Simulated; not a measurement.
# TaCuO2 (NaFeO2 type): one cell under locks on the spin (series 3), part 2 of 3

What does it cost to force the spins of TaCuO2 (NaFeO2 type) into other sizes and orders? Cell and atoms stay fixed. The cell was built by placing the elements on the sites of a structure type; the runs don't test whether it is the stable form.

DFT LDA+U (U_eff = 1 eV on Ta d, around-mean-field double counting), plane waves, PAW, no spin–orbit coupling unless a run says so.

**3. Site moments held (series factor 1.05; the input gives the size)**

Edit input.yaml of step 2 so:

```diff
@@ -7,3 +7,3 @@
     - { symbol: Cu, position: [0.5, 0.5, 0.25] }
-    - { symbol: Ta, position: [0.0, 0.0, 0.0], spin: 2.0 }
+    - { symbol: Ta, position: [0.0, 0.0, 0.0], spin: 2.1 }
     - { symbol: O, position: [0.2667, 0.2667, 0.13335] }
@@ -11,3 +11,3 @@
     - { symbol: Cu, position: [0.5, 0.5, 0.75] }
-    - { symbol: Ta, position: [0.0, 0.0, 0.5], spin: -2.0 }
+    - { symbol: Ta, position: [0.0, 0.0, 0.5], spin: 2.1 }
     - { symbol: O, position: [0.2667, 0.2667, 0.63335] }
@@ -43,2 +43,9 @@
         matrix:
+          - [0.02031, 0.0, -0.01105, -0.01303, 0.0]
+          - [0.0, 0.39276, 0.0, 0.0, 0.46387]
+          - [-0.01105, 0.0, 0.41724, 0.46846, 0.0]
+          - [-0.01303, 0.0, 0.46846, 0.57245, 0.0]
+          - [0.0, 0.46387, 0.0, 0.0, 0.59724]
+      s5down:
+        matrix:
           - [0.02, 0.0, 0.0, 0.0, 0.0]
@@ -48,9 +55,2 @@
           - [0.0, 0.0, 0.0, 0.0, 0.02]
-      s5down:
-        matrix:
-          - [0.02031, 0.0, -0.01105, -0.01303, 0.0]
-          - [0.0, 0.39276, 0.0, 0.0, 0.46387]
-          - [-0.01105, 0.0, 0.41724, 0.46846, 0.0]
-          - [-0.01303, 0.0, 0.46846, 0.57245, 0.0]
-          - [0.0, 0.46387, 0.0, 0.0, 0.59724]
     ns_hold: { iters: 8 }
@@ -66,7 +66,4 @@
   hubbard: { sites: [{ site: 1, l: d }, { site: 5, l: d }] }
-  write_density: true
-  write_potential: true
-  elf: true
-  volumetric_format: npy
 magnetization:
   spin_polarized: true
+  spin_locking: { lock_spins: true }
```

The typed matrices are held for 8 cycles. The lock stays on to the end, so the result is a constrained state unless its moments die out.

Launch:

```
dft run input.yaml --threads 4 --pin off --max-ram 6144MiB --backend cpu --events-out ev --progress --plain --runs-dir out
```

The program printed:

```text
Warning: output.stress: scf.convergence.dr2_threshold = 1e-7 eV (the SCF's general default) is looser than the 8e-10 eV advised for a printed stress (1e-10 eV for each atom of the cell: 8). What an SCF threshold leaves in a stress goes as its square root, and in the free energy as the threshold itself, and one threshold admits the most on a small cell: of the crystals measured, under no hybrid functional and no lock of the moments, on runs that ended without the residual-converged pass, on stresses that held no estimate of that error, the worst erred by over 100 MPa in a component at 1e-7 eV an atom and by under 5 at 1e-10. Set scf.convergence.dr2_threshold to 8e-10 eV or tighter. The threshold is an SCF's pass mark: one that does not reach it within its budget of iterations ends unconverged, or closes short of it on a stop that the run arms, and scf.convergence.dr2_threshold's page says what that costs each kind of run
Warning: output.stress: the lock of the moments that magnetization.spin_locking holds to the close lets an SCF meet its threshold on dr2 anywhere within the lock's freeze window, and the stress can move with the moments there: no threshold on dr2 bounds that. The window is the square root of the freeze energy over magnetization.spin_locking.lambda. Set magnetization.spin_locking.freeze_energy_tol to 1e-7 of magnetization.spin_locking.lambda or tighter (1e-7 eV at magnetization.spin_locking.lambda's default), and hold the SCF's own gates tight with it: the threshold on dr2 and, on a non-collinear run, whose gate on the magnetisation can be let go, scf.convergence.magnetization_residual_energy_tol, under 2e-7 eV over the cell's volume in cubic angstroms (a run under these bars is not thereby shown to hold its stress)
Warning: RAYON_NUM_THREADS=4 ignored (pool sized by the plan → 4); use --threads N
basis.fft_grid_basis auto: the FFT boxes are laid along the combinations [[1, -1, 0], [0, 1, 0], [-1, -1, 1]] of the cell's own vectors, 3.035, 5.781 and 5.257 Å long. The dense box has 24×40×36 points. Along the cell's own vectors, as sized, it would have 40×40×80, 3.70 times as many. Of the 8 symmetry operations that the crystal satisfies within crystal.symmetry.tolerance (time reversal apart; of a slab, those that keep its plane) the dense box along the cell's own vectors carries 8, and the one as laid loses 4 of those. basis.fft_grid_basis: typed keeps the cell's own vectors: state it where this run's energies or levels are differenced outside the engine with another run's, or held beside a run that keeps those vectors.
Cu: projections on atomic orbitals take those of the free atom [Ne] 3s2 3p6 3d10 4s1, of charge +0.00 (hamiltonian.pseudopotentials.projection_atoms); the dataset's partial waves leave at most 2.0e-6 of an orbital's norm unspanned inside its sphere
Ta: projections on atomic orbitals take those of the free atom [Kr 4d10 4f14] 5s2 5p6 5d3 6s2, of charge +0.00 (hamiltonian.pseudopotentials.projection_atoms); the dataset's partial waves leave at most 6.0e-5 of an orbital's norm unspanned inside its sphere
O: projections on atomic orbitals take those of the free atom [He] 2s2 2p4, of charge +0.00 (hamiltonian.pseudopotentials.projection_atoms); the dataset's partial waves leave at most 1.9e-8 of an orbital's norm unspanned inside its sphere
[... 8 set-up lines as earlier in the session ...]
Crystal: 8 atoms, lattice volume = 87.903 Å³
Basis set: ecut = 420 eV, 1701 PW (Γ), FFT grids on a1−a2, a2, −a1−a2+a3
Bands: 56, of which v1, the nominal top of the filled ones, is band 44 counted from 1 (43 counted from 0)
Symmetry: 8 space group operations
Space group: R-3m (ITA 166), of the structure as read, at distance tolerance 4.4e-5 Å
Magnetic group: BNS 166.97 (UNI 1327), of the structure as read, at distance tolerance 4.4e-5 Å
k-points: 60 of 196
[... 11 set-up lines as earlier in the session ...]
Starting moments: Σ|m| = 4.2 μB on 2 of 8 sites
[... 2 set-up lines as earlier in the session ...]
SCF iter   1: F=-34689.485905 eV  HF=-34693.435900 eV  |F-HF|=3.95e0  |Δ(HF+E_count)|=         —  Δρ=6.39e-2 (↑4.42e-2 ↓6.39e-2)  dr2=5.07e0  dr2_m=1.11e0  M=3.083 μB ∫|m|=3.125 μB  β_m=0.30  ethr=3.10e-3  ⟨swp⟩=6.0  Hψ=23315  notcnv=0  defer=3
preconditioner: auto → Kerker (q_TF=auto, 2.729 Å⁻¹)  [metal: Δε(μ)=0.005 eV  Ē_g=10.336 eV  σ=0.050 eV  W_gap=0.06  n_scr=32 (ndim 8)  ℏωp=29.6 eV  f_vac=0.000  D(μ)=4.90/eV (n_scr^D=50)]
spin=Collinear: Kerker preconditioning applied to the charge; magnetization (m = ρ↑ − ρ↓) channel mixes plain (no charge-response kernel on spin).
SCF iter   2: F=-34691.991515 eV  HF=-34693.092652 eV  |F-HF|=1.10e0  |Δ(HF+E_count)|=   3.43e-1  Δρ=3.92e-2 (↑2.36e-2 ↓3.92e-2)  dr2=1.66e0  dr2_m=5.09e-1  M=3.460 μB ∫|m|=3.508 μB  β_m=0.45  ethr=3.10e-3  ⟨swp⟩=2.0  Hψ=9830  notcnv=0  defer=582
SCF iter   3: F=-34693.350098 eV  HF=-34693.737238 eV  |F-HF|=3.87e-1  |Δ(HF+E_count)|=   6.45e-1  Δρ=1.69e-2 (↑1.24e-2 ↓1.69e-2)  dr2=4.10e-1  dr2_m=7.36e-2  M=3.607 μB ∫|m|=3.698 μB  β_m=0.46  ethr=1.89e-3  ⟨swp⟩=2.5  Hψ=9726  notcnv=0  defer=582
SCF iter   4: F=-34694.000211 eV  HF=-34694.117999 eV  |F-HF|=1.18e-1  |Δ(HF+E_count)|=   3.81e-1  Δρ=7.47e-3 (↑6.15e-3 ↓7.47e-3)  dr2=1.39e-1  dr2_m=4.18e-3  M=3.635 μB ∫|m|=3.765 μB  β_m=0.47  ethr=4.66e-4  ⟨swp⟩=2.7  Hψ=11998  notcnv=0  defer=595
SCF iter   5: F=-34694.258780 eV  HF=-34694.268298 eV  |F-HF|=9.52e-3  |Δ(HF+E_count)|=   1.50e-1  Δρ=2.63e-3 (↑2.63e-3 ↓2.24e-3)  dr2=1.63e-2  dr2_m=1.15e-3  M=3.616 μB ∫|m|=3.769 μB  β_m=0.73  ethr=1.58e-4  ⟨swp⟩=2.0  Hψ=8779  notcnv=0  defer=598
SCF iter   6: F=-34694.248301 eV  HF=-34694.248259 eV  |F-HF|=4.17e-5  |Δ(HF+E_count)|=   2.00e-2  Δρ=4.83e-4 (↑4.83e-4 ↓4.55e-4)  dr2=3.82e-4  dr2_m=4.95e-5  M=3.599 μB ∫|m|=3.765 μB  β_m=0.87  ethr=1.86e-5  ⟨swp⟩=2.1  Hψ=8577  notcnv=0  defer=598
SCF iter   7: F=-34694.260395 eV  HF=-34694.260723 eV  |F-HF|=3.28e-4  |Δ(HF+E_count)|=   1.25e-2  Δρ=4.16e-4 (↑3.57e-4 ↓4.16e-4)  dr2=3.60e-4  dr2_m=4.43e-6  M=3.601 μB ∫|m|=3.768 μB  β_m=0.93  ethr=4.34e-7  ⟨swp⟩=2.6  Hψ=10750  notcnv=0  defer=598
SCF iter   8: F=-34694.254339 eV  HF=-34694.254344 eV  |F-HF|=5.68e-6  |Δ(HF+E_count)|=   6.38e-3  Δρ=6.94e-5 (↑6.94e-5 ↓4.69e-5)  dr2=1.06e-5  dr2_m=1.12e-6  M=3.601 μB ∫|m|=3.768 μB  β_m=0.87  ethr=4.09e-7  ⟨swp⟩=2.0  Hψ=7686  notcnv=0  defer=598
SCF iter   9: F=-34694.257702 eV  HF=-34694.257702 eV  |F-HF|=3.25e-7  |Δ(HF+E_count)|=   3.36e-3  Δρ=2.98e-5 (↑2.53e-5 ↓2.98e-5)  dr2=1.89e-6  dr2_m=5.08e-8  M=3.601 μB ∫|m|=3.769 μB  β_m=0.87  ethr=1.21e-8  ⟨swp⟩=2.0  Hψ=8986  notcnv=0  defer=598
Mixer restart at iter 9: flushing history
[... 11 lines left out ...]
Constraint outer step 1 at iter 20: max|Δm| = 1.28e0 μB  λ_eff = 1.000 eV/μB²  [c0 t0: gradient δμ = -2.557e0 eV/μB]
[... 9 lines left out ...]
Constraint outer step 2 at iter 28: max|Δm| = 1.04e0 μB  λ_eff = 1.000 eV/μB²  [c0 t0: clipped δμ = -8.338e0 eV/μB]
[... 11 lines left out ...]
Constraint outer step 3 at iter 38: max|Δm| = 3.36e-1 μB  λ_eff = 1.000 eV/μB²  [c0 t0: clipped δμ = -2.687e0 eV/μB]
[... 10 lines left out ...]
Constraint outer step 4 at iter 47: max|Δm| = 9.63e-2 μB  λ_eff = 1.000 eV/μB²  [c0 t0: clipped δμ = -7.705e-1 eV/μB]
[... 11 lines left out ...]
Constraint outer step 5 at iter 57: max|Δm| = 2.58e-2 μB  λ_eff = 1.000 eV/μB²  [c0 t0: clipped δμ = -2.063e-1 eV/μB]
[... 1 line left out ...]
SCF iter  58: F=-34673.628614 eV  HF=-34673.695567 eV  |F-HF|=6.70e-2  |Δ(HF+E_count)|=         —  Δρ=7.52e-3 (↑7.52e-3 ↓5.74e-4)  dr2=7.18e-2  dr2_m=1.23e-2  M=4.000 μB ∫|m|=8.548 μB  β_m=0.78  ethr=1.42e-9  ⟨swp⟩=4.7  Hψ=22231  notcnv=0  defer=531
SCF iter  59: F=-34672.239060 eV  HF=-34672.546580 eV  |F-HF|=3.08e-1  |Δ(HF+E_count)|=    1.15e0  Δρ=1.64e-2 (↑1.64e-2 ↓3.60e-3)  dr2=2.81e-1  dr2_m=3.74e-2  M=4.000 μB ∫|m|=8.127 μB  β_m=0.16  ethr=8.16e-5  ⟨swp⟩=2.6  Hψ=11437  notcnv=0  defer=533  recentre
SCF iter  60: F=-34673.472960 eV  HF=-34673.514376 eV  |F-HF|=4.14e-2  |Δ(HF+E_count)|=   9.68e-1  Δρ=5.69e-3 (↑5.69e-3 ↓5.24e-4)  dr2=4.34e-2  dr2_m=6.57e-3  M=4.000 μB ∫|m|=8.508 μB  β_m=0.23  ethr=8.16e-5  ⟨swp⟩=2.3  Hψ=11338  notcnv=0  defer=532
SCF iter  61: F=-34673.232514 eV  HF=-34673.233960 eV  |F-HF|=1.45e-3  |Δ(HF+E_count)|=   2.80e-1  Δρ=8.90e-4 (↑8.90e-4 ↓4.67e-4)  dr2=1.51e-3  dr2_m=1.88e-4  M=4.000 μB ∫|m|=8.402 μB  β_m=0.51  ethr=4.93e-5  ⟨swp⟩=1.0  Hψ=6536  notcnv=0  defer=530
SCF iter  62: F=-34673.136975 eV  HF=-34673.137396 eV  |F-HF|=4.21e-4  |Δ(HF+E_count)|=   9.66e-2  Δρ=4.15e-4 (↑4.15e-4 ↓1.48e-4)  dr2=4.47e-4  dr2_m=3.49e-5  M=4.000 μB ∫|m|=8.390 μB  β_m=0.48  ethr=1.72e-6  ⟨swp⟩=2.1  Hψ=8025  notcnv=0  defer=530
SCF iter  63: F=-34673.130077 eV  HF=-34673.130298 eV  |F-HF|=2.21e-4  |Δ(HF+E_count)|=   7.10e-3  Δρ=4.46e-4 (↑4.46e-4 ↓3.31e-5)  dr2=2.45e-4  dr2_m=3.94e-5  M=4.000 μB ∫|m|=8.387 μB  β_m=0.72  ethr=5.07e-7  ⟨swp⟩=1.0  Hψ=6187  notcnv=0  defer=530
SCF iter  64: F=-34673.128899 eV  HF=-34673.128973 eV  |F-HF|=7.41e-5  |Δ(HF+E_count)|=   1.32e-3  Δρ=2.45e-4 (↑2.45e-4 ↓2.39e-5)  dr2=8.12e-5  dr2_m=1.03e-5  M=4.000 μB ∫|m|=8.384 μB  β_m=0.71  ethr=2.78e-7  ⟨swp⟩=1.0  Hψ=6187  notcnv=0  defer=530
SCF iter  65: F=-34673.130798 eV  HF=-34673.130800 eV  |F-HF|=1.41e-6  |Δ(HF+E_count)|=   1.83e-3  Δρ=1.80e-5 (↑1.80e-5 ↓1.01e-5)  dr2=1.55e-6  dr2_m=3.26e-8  M=4.000 μB ∫|m|=8.380 μB  β_m=0.80  ethr=9.23e-8  ⟨swp⟩=1.0  Hψ=6187  notcnv=0  defer=530
SCF iter  66: F=-34673.131690 eV  HF=-34673.131690 eV  |F-HF|=4.26e-7  |Δ(HF+E_count)|=   8.91e-4  Δρ=2.36e-5 (↑2.36e-5 ↓5.42e-6)  dr2=5.63e-7  dr2_m=7.56e-8  M=4.000 μB ∫|m|=8.379 μB  β_m=0.90  ethr=1.76e-9  ⟨swp⟩=2.0  Hψ=7708  notcnv=0  defer=530
SCF iter  67: F=-34673.131726 eV  HF=-34673.131726 eV  |F-HF|=4.98e-9  |Δ(HF+E_count)|=   3.55e-5  Δρ=3.46e-6 (↑3.46e-6 ↓1.32e-6)  dr2=1.13e-8  dr2_m=2.20e-9  M=4.000 μB ∫|m|=8.379 μB  ethr=1.14e-10  ⟨swp⟩=9.7  Hψ=27134  notcnv=0
WARN: hamiltonian.hubbard: on 2 of 4 specified blocks the occupation matrix of this SCF's result fails the test of the specified filling. At site 1 ↑ (sites count from 0 in the list of atoms of the cell that this SCF solves) the least filled combination of the orbitals specified full has occupation 0.840, and the fullest combination of the orbitals specified empty has occupation 0.775; the filling counts as kept where the first is at least 0.75 and exceeds the second by more than 0.25. The same holds at site 5 ↑. The state of this SCF's result may not hold the specified filling, though these bounds can also misjudge a state that does. This warning does not say which state is lower in energy, or whether the specified filling is a self-consistent state at all; see hamiltonian.hubbard.sites[].starting_ns, Limitations, and scf.initial_density.shell_occupations in the input reference
SCF 1 converged in 67 iterations: F = -34673.131726 eV  dr2 = 1.13e-8
this state was not tested for a lower state beside it, because a magnetisation constraint still acts at the end of the SCF (magnetization_constraint; see scf.lower_state_search)
SCF converged after 67 iterations
Magnetization: 4.0000 μB (46.0000 up, 42.0000 down)
Absolute magnetization: 8.3794 μB (∫|ρ↑−ρ↓|, with the PAW one-centre terms)
Spin contamination: 1.6017 ħ² per cell (⟨S²⟩ above its minimum at these occupations)
Per-site moments (μB) at R_I (Å): [(-0.15590186574313114, 0.993787914787556), (2.093286818385474, 0.8537362528744612), (-0.4348673744299545, 0.8537362528744619), (-0.4348673744299545, 0.8537362528744612), (-0.15590186574313117, 0.9937879147875566), (2.0932868183854745, 0.8537362528744613), (-0.4348673744299542, 0.8537362528744621), (-0.4348673744299544, 0.8537362528744613)]
--- Magnetisation constraints (ε_frz = 1.0e-4 eV) ---
  site  kind      target   achieved (μB)  |Δ|max (μB)  g (eV/μB)  λ_eff  esc  ok   flags
  1     per_site  +2.1000  +2.0933        6.71e-3      -1.46e1    1.000  0    yes
  5     per_site  +2.1000  +2.0933        6.71e-3      -1.46e1    1.000  0    yes
Free energy (F): -34673.131726 eV
Harris-Foulkes:  -34673.131726 eV  (|F-HF|=4.98e-9)
Internal energy: -34673.124440 eV  (E = F + TS)
E sigma→0 (E₀):  -34673.128083 eV
Entropy (-TS):   -0.007286 eV (-0.911 meV/atom)
Fermi energy:    13.165358 eV
--- Per-component energies (eV) ---
  E_band       = -969.165357
  E_kinetic    = 2098.760294
  E_local      = -11564.995547  (includes V_loc(G=0)·N_el)
  E_nonlocal   = 1077.168289
  E_hartree    = 4923.536666
  E_xc         = -906.314907
  E_vxc        = -1017.601385  (∫ρ·V_xc dr)
  E_hubbard    = -0.140885  (on-site DFT+U / exact-exchange correction)
  E_vhub       = -0.281773  (the Hubbard potential's part of the band-sum identity)
  E_paw        = -20111.001225  (= ΣΔE_a)
  E_vpaw       = -1348.287222  (= ΣTr[D̂ρ^β])
  E_aug_tail   = 0.010606  (compensation charges beyond the density's cutoff)
  E_constr_dc  = -61.006708  (∫m·b dr)
  E_ewald      = -10191.953017
  E_core_change = 1.804812  (= ΣΔE_core)
  E_smearing   = -0.007286  (= −TS)
  E_closure    = 0.000474  (closes the sum)
  E_penalty    = 0.195084  (constraint; not in F)
  Σ components = -34673.131726   (vs F -34673.131726, Δ=0.00e0)
DFT+U double counting: amf (around mean field; hamiltonian.hubbard.double_counting)
--- Specified on-site occupations, and those of the state reported ---
  electrons in the specified blocks: 4.2000 specified, 7.9534 found
  site 5 (l=d) ↑: largest change of an orbital's occupation 0.7551; electrons 2.0000 specified, 3.4443 found; spectral distance 1.0216
  site 1 (l=d) ↑: largest change of an orbital's occupation 0.7551; electrons 2.0000 specified, 3.4443 found; spectral distance 1.0216
  site 1 (l=d) ↓: largest change of an orbital's occupation 0.1291; electrons 0.1000 specified, 0.5323 found; spectral distance 0.2084
  site 5 (l=d) ↓: largest change of an orbital's occupation 0.1291; electrons 0.1000 specified, 0.5323 found; spectral distance 0.2084
--- Forces (eV/Å), atoms counted from 1 ---
  atom   1  Cu     0.00000000     0.00000000     0.00000000
  atom   2  Ta     0.00000000     0.00000000    -0.00000000
  atom   3  O     -0.00000000    -0.01027407    -3.47953891
  atom   4  O     -0.00000000     0.01027407     3.47953891
  atom   5  Cu     0.00000000     0.00000000     0.00000000
  atom   6  Ta    -0.00000000     0.00000000    -0.00000000
  atom   7  O     -0.00000000    -0.01027407    -3.47953891
  atom   8  O     -0.00000000     0.01027407     3.47953891
  max |Σ_I F_I| component: 2.08e-17 eV/Å
--- Stress (GPa, compression-positive) ---
       21.745234       0.000000       0.000000
        0.000000      22.352477       0.031451
        0.000000       0.031453      10.026641
  P = ⅓ Tr σ = 18.0415 GPa (180.415 kbar)
--- Band table (eV; the first three rows and the last of 120) ---
  k-point 0 ↑: bands = ["-96.8829", "-96.8821", "-62.4487", "-62.4128", "-54.7792", "-54.7756", "-54.7729", "-54.7692", "-54.6894", "-54.6883", "-28.7174", "-28.4264", "-28.3401", "-28.3327", "-28.2291", "-28.2259", "-5.8074", "-5.1483", "-4.2025", "-4.0819", "5.0100", "5.4143", "6.4625", "6.4648", "7.1017", "7.1622", "8.0870", "9.0730", "9.9341", "10.1098", "10.9277", "10.9315", "10.9976", "11.0077", "11.0078", "11.2633", "11.4804", "11.9006", "11.9015", "12.2491", "12.2503", "12.4141", "12.5604", "12.7083", "12.7208", "12.8286", "12.8291", "13.3764", "13.9512", "16.1677", "17.2607", "17.3023", "17.3042", "18.0211", "19.2301", "19.4333"]
  k-point 1 ↑: bands = ["-96.8828", "-96.8822", "-62.4432", "-62.4179", "-54.7778", "-54.7752", "-54.7733", "-54.7707", "-54.6892", "-54.6885", "-28.6478", "-28.4129", "-28.3464", "-28.3240", "-28.3000", "-28.2456", "-5.5998", "-5.0699", "-4.3164", "-4.2993", "5.3393", "5.7411", "6.4059", "6.6791", "6.7738", "7.1590", "8.0413", "9.3113", "9.3673", "9.6612", "9.9534", "10.1584", "11.1353", "11.2706", "11.5666", "11.6918", "11.7908", "11.9875", "12.1618", "12.2718", "12.3263", "12.3401", "12.3953", "12.4492", "12.5996", "12.9153", "13.1336", "13.5432", "14.5727", "14.9897", "16.5617", "17.1923", "17.2261", "18.3025", "20.2873", "20.4017"]
  k-point 2 ↑: bands = ["-96.8825", "-96.8825", "-62.4304", "-62.4304", "-54.7743", "-54.7743", "-54.7743", "-54.7743", "-54.6888", "-54.6888", "-28.4768", "-28.4768", "-28.3791", "-28.3791", "-28.2850", "-28.2850", "-5.1453", "-5.1453", "-4.5198", "-4.5198", "5.8110", "5.8110", "6.8584", "6.8584", "7.0809", "7.0809", "7.6228", "7.6228", "9.4211", "9.4211", "10.0783", "10.0783", "11.2246", "11.2246", "11.9319", "11.9319", "12.0638", "12.0638", "12.0718", "12.0718", "12.1911", "12.1911", "12.6855", "12.6855", "13.0095", "13.0095", "13.0301", "13.0301", "14.5948", "14.5948", "17.1069", "17.1069", "17.1345", "17.1345", "21.5064", "21.5064"]
  k-point 59 ↓: bands = ["-97.0683", "-97.0683", "-54.9604", "-54.9604", "-54.9554", "-54.9554", "-54.8629", "-54.8629", "-33.5385", "-33.5385", "-6.9237", "-6.9237", "-6.4860", "-6.4860", "-2.7531", "-2.7531", "-1.3147", "-1.3147", "-1.0191", "-1.0191", "7.6250", "7.6250", "8.2933", "8.2933", "8.8123", "8.8123", "9.8145", "9.8145", "10.0364", "10.0364", "10.2009", "10.2009", "11.6883", "11.6883", "11.7633", "11.7633", "12.2268", "12.2268", "12.4274", "12.4274", "12.5684", "12.5684", "15.5444", "15.5444", "20.7179", "20.7179", "21.1814", "21.1814", "22.1463", "22.1463", "23.9610", "23.9610", "25.6646", "25.6646", "27.3304", "27.3304"]
Occupation matrices written to <dir>
--- Löwdin populations: 8 sites ---
  site symbol       q [e]    m [muB]
     0     Cu     18.3195    -0.0966
     1     Ta     12.2621     3.0428
     2      O      6.5820    -0.4962
     3      O      6.5820    -0.4962
     4     Cu     18.3195    -0.0966
     5     Ta     12.2621     3.0428
     6      O      6.5820    -0.4962
     7      O      6.5820    -0.4962
  spilling = 0.005783 (of n_electrons = 88.000000)
--- Occupation matrices: 2 shells (run DFT+U table (all-electron-ortho-atomic); ε = 2.07e-3) ---
  Ta1 d_5D: site group D3d (-3m); on the run's cell C2h (2/m)
  Ta1 d_5D up     Tr n = 3.4443  λ = 0.490 0.491 0.775 0.841 0.848  [2× xz 0.33 (Eg 1.00) Eg(1.00)/Ag(0.50) | z2 1.00 (T2g 1.00) A1g(1.00)/Ag(1.00) | x2-y2 0.65 (T2g 1.00) Eg(1.00)/Ag(1.00) | xy 0.65 (T2g 1.00) Eg(1.00)/Bg(1.00)]
  Ta1 d_5D dn     Tr n = 0.5323  λ = 0.077 0.079 0.079 0.149 0.149  [3× z2 0.33 (T2g 1.00) Eg(0.67)/Ag(0.67) | 2× xz 0.32 (Eg 1.00) Eg(1.00)/Ag(0.50)]
  specified occupation → Ta1 d_5D up: matrix, ‖Δ‖_F = 1.0240, Tr Δ = -1.4443, displaced = 0.9772, d_λ = 1.0216; orbital distance = 0.1358
  specified occupation → Ta1 d_5D dn: matrix, ‖Δ‖_F = 0.2084, Tr Δ = -0.4323, displaced = 0.2162, d_λ = 0.2084; orbital distance = 0.0000
  Ta5 d_5D: site group D3d (-3m); on the run's cell C2h (2/m)
  Ta5 d_5D up     Tr n = 3.4443  λ = 0.490 0.491 0.775 0.841 0.848  [2× xz 0.33 (Eg 1.00) Eg(1.00)/Ag(0.50) | z2 1.00 (T2g 1.00) A1g(1.00)/Ag(1.00) | x2-y2 0.65 (T2g 1.00) Eg(1.00)/Ag(1.00) | xy 0.65 (T2g 1.00) Eg(1.00)/Bg(1.00)]
  Ta5 d_5D dn     Tr n = 0.5323  λ = 0.077 0.079 0.079 0.149 0.149  [3× z2 0.33 (T2g 1.00) Eg(0.67)/Ag(0.67) | 2× xz 0.32 (Eg 1.00) Eg(1.00)/Ag(0.50)]
  specified occupation → Ta5 d_5D up: matrix, ‖Δ‖_F = 1.0240, Tr Δ = -1.4443, displaced = 0.9772, d_λ = 1.0216; orbital distance = 0.1358
  specified occupation → Ta5 d_5D dn: matrix, ‖Δ‖_F = 0.2084, Tr Δ = -0.4323, displaced = 0.2162, d_λ = 0.2084; orbital distance = 0.0000
  Tr n, λ and their labels are of the run-group-symmetrised matrices; stabiliser: 8 of 16 elements of G0×{1,Θ} (closed), max defect 6.0e-16 at τ = 4.4e-4
```

Run time: 1.8 min. Hardware: 4 threads of Arm Neoverse N1, shared host; peak memory 0.93 GiB.

End state: no gap, pressure 18.0 GPa, moments in spheres Cu -0.16; Ta 2.09; O -0.43 μB, largest force component 3.48 eV/Å, 8 symmetry operations imposed. The program reports that the typed filling wasn't kept.

How the shells are filled (orbitals counted by the eigenvalues of the occupation matrices):

```csv
shell,channel,electrons,over 0.8,0.2 to 0.8,under 0.2
Ta 5d (atom 2),up,3.44,2,3,0
Ta 5d (atom 2),down,0.53,0,0,5
```

(Part 2 of 3 ends here.)
